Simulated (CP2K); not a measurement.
# CH4OSSi (SMILES O=C[SiH2]S): PM3

Aim: the energy change on altering one bond length of CH4OSSi at PM3, from 2 runs. 

The results are computed with CP2K 2026.2.

3 further runs of the same task are left out: 3 set aside as unsound or not needed.

## Step 1: The molecule

The species is CH4OSSi (8 atoms), meant as a singlet with charge 0. SMILES: `O=C[SiH2]S`. The shape is that of a GFN2-xTB optimisation. This is one conformer, not always the lowest.

Bond lengths: O1–C2 1.204 Å, C2–Si3 1.924 Å, Si3–S4 2.144 Å, C2–H5 1.109 Å, Si3–H6 1.453 Å, Si3–H7 1.456 Å, S4–H8 1.326 Å. Angles: O1–C2–Si3 122.0°, C2–Si3–S4 105.3°, O1–C2–H5 119.3°, Si3–C2–H5 118.7°, C2–Si3–H6 110.2°, C2–Si3–H7 109.0°, S4–Si3–H6 106.5°, S4–Si3–H7 110.1°, Si3–S4–H8 96.1°, H6–Si3–H7 115.3°.

## Step 2: Energy and gradient at PM3

Input file qs.inp:

```
&GLOBAL
 PROJECT qs
 RUN_TYPE ENERGY_FORCE
 PRINT_LEVEL MEDIUM
&END GLOBAL

&FORCE_EVAL
 METHOD QS
 &DFT
  # Quickstep
  &QS
   METHOD PM3
   EPS_DEFAULT 1.0E-10
   &SE
    &COULOMB
     CUTOFF [angstrom] 50
     RC_RANGE [angstrom] 0
    &END COULOMB
    &EXCHANGE
     CUTOFF [angstrom] 50
     RC_RANGE [angstrom] 0
    &END EXCHANGE
   &END SE
  &END QS
  &POISSON
   PERIODIC NONE
   POISSON_SOLVER ANALYTIC
  &END POISSON
  &SCF
   SCF_GUESS ATOMIC
   EPS_SCF 1.0E-07
   MAX_SCF 40
   &OT
    MINIMIZER DIIS
    PRECONDITIONER FULL_SINGLE_INVERSE
   &END OT
   &OUTER_SCF
    EPS_SCF 1.0E-07
    MAX_SCF 10
   &END OUTER_SCF
  &END SCF
  # extra output
  &PRINT
   &MOMENTS
    PERIODIC F
    REFERENCE COM
    MAX_MOMENT 1
   &END MOMENTS
   &MO_CUBES
    NLUMO 1
    NHOMO -1
    WRITE_CUBE F
   &END MO_CUBES
   &HIRSHFELD OFF
   &END HIRSHFELD
  &END PRINT
 &END DFT
 # structure
 &SUBSYS
  &CELL
   ABC 18.9 19.6 19.4
   PERIODIC NONE
  &END CELL
  &COORD
   UNIT bohr
   O     -1.2799682    -0.3147906    -3.5672360
   C     -0.8705401     1.1826662    -1.9027085
   Si     1.2397737     0.3692714     0.9428977
   S     -0.7366341    -2.5512059     2.9364643
   H     -1.7606767     3.0786473    -1.9858565
   H      1.3950336     2.5115972     2.6518338
   H      3.6545414    -0.5785019     0.0244153
   H     -1.6415295    -3.6977027     0.9001710
  &END COORD
  &TOPOLOGY
   &CENTER_COORDINATES
   &END CENTER_COORDINATES
  &END TOPOLOGY
 &END SUBSYS
 # extra output
 &PRINT
  &FORCES ON
  &END FORCES
 &END PRINT
&END FORCE_EVAL
```

Run with:

```bash
$ OMP_NUM_THREADS=1 cp2k.psmp qs.inp > qs.out
```

The program printed:

```text
CP2K| version string:                                       CP2K version 2026.2
[...]
 GLOBAL| Method name                                                        CP2K
[...]
 GLOBAL| Run type                                                   ENERGY_FORCE
[...]
                             - Atoms:                                          8
[...]
                             - Spherical basis functions:                     20
[...]
 Number of electrons:                                                         24
[...]
     1 OT DIIS     0.80E-01    0.0     0.38670342       -22.6406234901 -2.26E+01
[...]
    20 OT DIIS     0.80E-01    0.0     0.00000007       -26.9077660960 -9.56E-13
  *** SCF run converged in    20 steps ***
  Core-core repulsion energy [eV]:                           1205.90284820225679
  Core Hamiltonian energy [eV]:                             -1132.66580440198709
  Two-electron integral energy [eV]:                        -1610.86919152129281
  Electronic energy [eV]:                                   -1938.10040016263360
  Total energy [eV]:                                         -732.19755196037681
  Atomic reference energy [eV]:                               730.71761136586611
  Heat of formation [kcal/mol]:                               -34.12824357205788
[...]
 SE_DIPOLE| Moment [Debye]         -0.66660025      -1.78364437       0.43168995
 SE_DIPOLE| Derivative [a.u.]       0.00000000       0.00000000       0.00000000
 *** WARNING in qs_scf_post_se.F:140 :: Printing of MO cube files not ***
 *** implemented for Semi-Empirical method.                           ***
 ENERGY| Total FORCE_EVAL ( QS ) energy [hartree]            -26.907766095988961
 FORCES| Atomic forces [hartree/bohr]
 FORCES|   Atom     x               y               z               |f|
 FORCES|      1 -3.03806835E-03  6.46508113E-03 -8.85613657E-04   7.19801673E-03
 FORCES|      2  4.79728578E-03 -1.04615083E-05 -1.94756587E-03   5.17755474E-03
 FORCES|      3 -1.00053603E-02  6.18849969E-03 -1.24778651E-02   1.71493989E-02
 FORCES|      4 -9.10444092E-03 -1.41796167E-02  9.66819492E-03   1.94274642E-02
 FORCES|      5  2.99094312E-03 -5.57982045E-03  5.19713335E-04   6.35218379E-03
 FORCES|      6  4.56188341E-03  7.67271043E-03  4.18182707E-03   9.85743087E-03
 FORCES|      7  9.26642207E-03  1.55016212E-03 -2.11621879E-03   9.63057436E-03
 FORCES|      8  5.31335191E-04 -2.10655472E-03  3.05752811E-03   3.75078232E-03
 FORCES| Sum     1.38777878E-17 -1.13103971E-15  9.02056208E-17
 FORCES| Total atomic force                                       1.13471603E-15
[...]
```

It took 0.52 s on 1 thread of Arm Neoverse V2, shared host.

## Step 3: The distorted shape at the same level

Input file qs.inp:

```
&GLOBAL
   PROJECT_NAME qs
   RUN_TYPE ENERGY_FORCE
   PRINT_LEVEL MEDIUM
&END GLOBAL

&FORCE_EVAL
   METHOD QUICKSTEP
   &DFT
      CHARGE 0
      MULTIPLICITY 1
      &QS
         METHOD PM3
         EPS_DEFAULT 1.0E-10
         &SE
            &COULOMB
               CUTOFF [angstrom] 50
               RC_RANGE [angstrom] 0
            &END COULOMB
            &EXCHANGE
               CUTOFF [angstrom] 50
               RC_RANGE [angstrom] 0
            &END EXCHANGE
         &END SE
      &END QS
      # no periodic images
      &POISSON
         PERIODIC NONE
         POISSON_SOLVER ANALYTIC
      &END POISSON
      &SCF
         SCF_GUESS ATOMIC
         EPS_SCF 1.0E-07
         MAX_SCF 40
         &OT ON
            MINIMIZER DIIS
            PRECONDITIONER FULL_SINGLE_INVERSE
         &END OT
         &OUTER_SCF
            EPS_SCF 1.0E-07
            MAX_SCF 10
         &END OUTER_SCF
      &END SCF
      &PRINT
         &MOMENTS
            PERIODIC F
            REFERENCE COM
            MAX_MOMENT 1
         &END MOMENTS
         &MO_CUBES
            NLUMO 1
            NHOMO -1
            WRITE_CUBE F
         &END MO_CUBES
         &HIRSHFELD OFF
         &END HIRSHFELD
      &END PRINT
   &END DFT
   &SUBSYS
      # vacuum box
      &CELL
         ABC [angstrom] 18.8 19.5 19.4
         PERIODIC NONE
      &END CELL
      &COORD
         UNIT bohr
         O     -1.3690045    -0.1251433    -3.5755527
         C     -0.9595765     1.3723134    -1.9110252
         Si     1.1507374     0.5589186     0.9345811
         S     -0.8256705    -2.3615586     2.9281476
         H     -1.7606767     3.0786473    -1.9858565
         H      1.3059973     2.7012444     2.6435171
         H      3.5655050    -0.3888546     0.0160986
         H     -1.7305658    -3.5080555     0.8918544
      &END COORD
      &TOPOLOGY
         &CENTER_COORDINATES
         &END CENTER_COORDINATES
      &END TOPOLOGY
   &END SUBSYS
   &PRINT
      &FORCES ON
      &END FORCES
   &END PRINT
&END FORCE_EVAL
```

Run with:

```bash
$ OMP_NUM_THREADS=1 cp2k.psmp qs.inp > qs.out
```

The program printed:

```text
CP2K| version string:                                       CP2K version 2026.2
[...]
 GLOBAL| Method name                                                        CP2K
[...]
 GLOBAL| Run type                                                   ENERGY_FORCE
[...]
                             - Atoms:                                          8
[...]
                             - Spherical basis functions:                     20
[...]
 Number of electrons:                                                         24
[...]
     1 OT DIIS     0.80E-01    0.0     0.38808514       -22.6095777189 -2.26E+01
[...]
    21 OT DIIS     0.80E-01    0.0     0.00000009       -26.9011522569 -1.21E-12
  *** SCF run converged in    21 steps ***
  Core-core repulsion energy [eV]:                           1211.50722854883156
  Core Hamiltonian energy [eV]:                             -1133.14696108366684
  Two-electron integral energy [eV]:                        -1620.75569542248650
  Electronic energy [eV]:                                   -1943.52480879491009
  Total energy [eV]:                                         -732.01758024607852
  Atomic reference energy [eV]:                               730.71761136586611
  Heat of formation [kcal/mol]:                               -29.97799691727150
[...]
 SE_DIPOLE| Moment [Debye]         -0.64451265      -1.79918479       0.45992323
 SE_DIPOLE| Derivative [a.u.]       0.00000000       0.00000000       0.00000000
 *** WARNING in qs_scf_post_se.F:140 :: Printing of MO cube files not ***
 *** implemented for Semi-Empirical method.                           ***
 ENERGY| Total FORCE_EVAL ( QS ) energy [hartree]            -26.901152256897145
 FORCES| Atomic forces [hartree/bohr]
 FORCES|   Atom     x               y               z               |f|
 FORCES|      1 -2.70774265E-03  1.13226804E-03 -4.01279280E-03   4.97155984E-03
 FORCES|      2  3.82519162E-02 -6.96935005E-02  2.33556242E-03   7.95351995E-02
 FORCES|      3 -8.65521335E-03  4.89175275E-03 -1.13268266E-02   1.50711301E-02
 FORCES|      4 -9.09164027E-03 -1.42033336E-02  9.73104824E-03   1.94701286E-02
 FORCES|      5 -3.21835404E-02  7.07769771E-02 -1.89228255E-03   7.77736555E-02
 FORCES|      6  4.55985818E-03  7.64734911E-03  4.15596724E-03   9.82579864E-03
 FORCES|      7  9.28937375E-03  1.54749866E-03 -2.02622578E-03   9.63290235E-03
 FORCES|      8  5.36988535E-04 -2.09901150E-03  3.03554977E-03   3.72944612E-03
 FORCES| Sum     1.38777878E-16 -6.93889390E-17 -4.83987850E-16
 FORCES| Total atomic force                                       5.08250296E-16
[...]
```

Run time: 0.52 s. Hardware: 1 thread of Arm Neoverse V2, shared host.

## Step 4: Outcome

Level: PM3.

| quantity | value |
| --- | --- |
| first shape: total energy | -26.90777 Eh |
| first shape: dipole moment | 1.95 D |
| first shape: heat of formation at this unrelaxed shape | -34.1 kcal/mol |
| first shape: largest force on an atom | 0.999 eV/Å |
| distorted shape: total energy | -26.90115 Eh |
| distorted shape: dipole moment | 1.97 D |
| distorted shape: heat of formation at this unrelaxed shape | -30.0 kcal/mol |
| distorted shape: largest force on an atom | 4.090 eV/Å |
| energy change with the C2–H5 bond shortened from 1.109 to 0.998 Å | 0.180 eV |

What this shows: With the C2–H5 bond shortened from 1.109 to 0.998 Å the energy rises by 0.18 eV (17.4 kJ/mol). The first shape isn't relaxed at this level, so the change isn't measured from a minimum. The largest force (first shape) is 1.00 eV/Å: the shape isn't a stationary point for this species at this level.
